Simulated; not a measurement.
# H5NSn: the cost of one run

All numbers are computed with an electronic-structure code, driven from Python. Level of theory: CCSD(T)/def2-TZVP.

**1. Starting point**

Bond lengths: N1–Sn2 2.086 Å, N1–H3 0.986 Å, N1–H4 1.023 Å, Sn2–H5 1.765 Å, Sn2–H6 1.760 Å, Sn2–H7 1.782 Å. Angles: N1–Sn2–H5 109.8°, N1–Sn2–H6 111.1°, N1–Sn2–H7 107.8°, H5–Sn2–H6 109.7°, H5–Sn2–H7 109.2°, H6–Sn2–H7 109.3°, Sn2–N1–H3 107.4°, Sn2–N1–H4 104.1°, H3–N1–H4 111.7°.

Input file h5nsn.xyz:

```xyz
7

N    -0.52030   -1.27380    0.12350
Sn    0.07000    0.70960   -0.14120
H     0.02410   -1.82770   -0.48430
H    -0.30870   -1.46820    1.10490
H    -0.12050    1.17070   -1.83420
H    -0.87310    1.79180    0.87710
H     1.78980    0.82960    0.30850
```

**2. The code**

File scan_h5nsn.py:

```python
# -*- coding: utf-8 -*-
import dft as az
import numpy as np

params = {
    'basis_set': 'def2-TZVP',
    'method': 'ccsd_t',
}


def main():
    mol = az.Crystal.molecule_from_extxyz('h5nsn.xyz')

    symbols = [site.symbol for site in mol.cartesian_sites]
    start = np.array([site.position_ang for site in mol.cartesian_sites])
    axis = (start[6] - start[1]) / np.linalg.norm(start[6] - start[1])
    moving = [6]
    lengths, energies = [1.568, 1.639, 1.71, 1.782, 1.853, 1.924, 1.995, 2.102], []
    for length in lengths:
        xyz = start.copy()
        xyz[moving] += (length - np.linalg.norm(start[6] - start[1])) * axis
        point = az.Crystal.molecule()
        for symbol, place in zip(symbols, xyz):
            point = point.atom(symbol, place.tolist())
        calc = point.calculation().basis(gaussian=params['basis_set']).correlation(params['method'])
        r = calc.run().report
        energies.append(r['free_energy_ev'])
        print(f'r = {length:6.3f} A  E = {energies[-1]:.5f} eV  <S^2> = {abs(r["mean_field"]["state"]["spin_squared"]):.3f}')

    fit = np.polynomial.Polynomial.fit(lengths, np.array(energies) - min(energies), 4).convert()
    roots = [r.real for r in fit.deriv().roots() if abs(r.imag) < 1e-9 and fit.deriv(2)(r.real) > 0]
    r_e = min(roots, key=lambda r: abs(r - lengths[int(np.argmin(energies))]))
    print(f'minimum of the fit at {r_e:.4f} A, force constant {fit.deriv(2)(r_e):.2f} eV/A^2')


if __name__ == '__main__':
    main()
```

**3. The calls as engine input**

The engine receives this input (first run):

```yaml
crystal:
  periodic: [false, false, false]
  atoms:
    - { symbol: "N", position_ang: [-0.5203, -1.2738, 0.1235] }
    - { symbol: Sn, position_ang: [0.07, 0.7096, -0.1412] }
    - { symbol: H, position_ang: [0.0241, -1.8277, -0.4843] }
    - { symbol: H, position_ang: [-0.3087, -1.4682, 1.1049] }
    - { symbol: H, position_ang: [-0.1205, 1.1707, -1.8342] }
    - { symbol: H, position_ang: [-0.8731, 1.7918, 0.8771] }
    - { symbol: H, position_ang: [1.5835512685323816, 0.8152088802325188, 0.25456927867136414] }
basis:
  gaussian:
    orbitals: def2-TZVP
correlation:
  method: ccsd_t
```

**4. Running it**

Command:

```sh
$ python scan_h5nsn.py
```

**Question.** How long does this script take on 1 thread of Arm Neoverse V2, shared host, and how much memory does it need?

About 2.1 min, with a peak of 0.6 GiB.
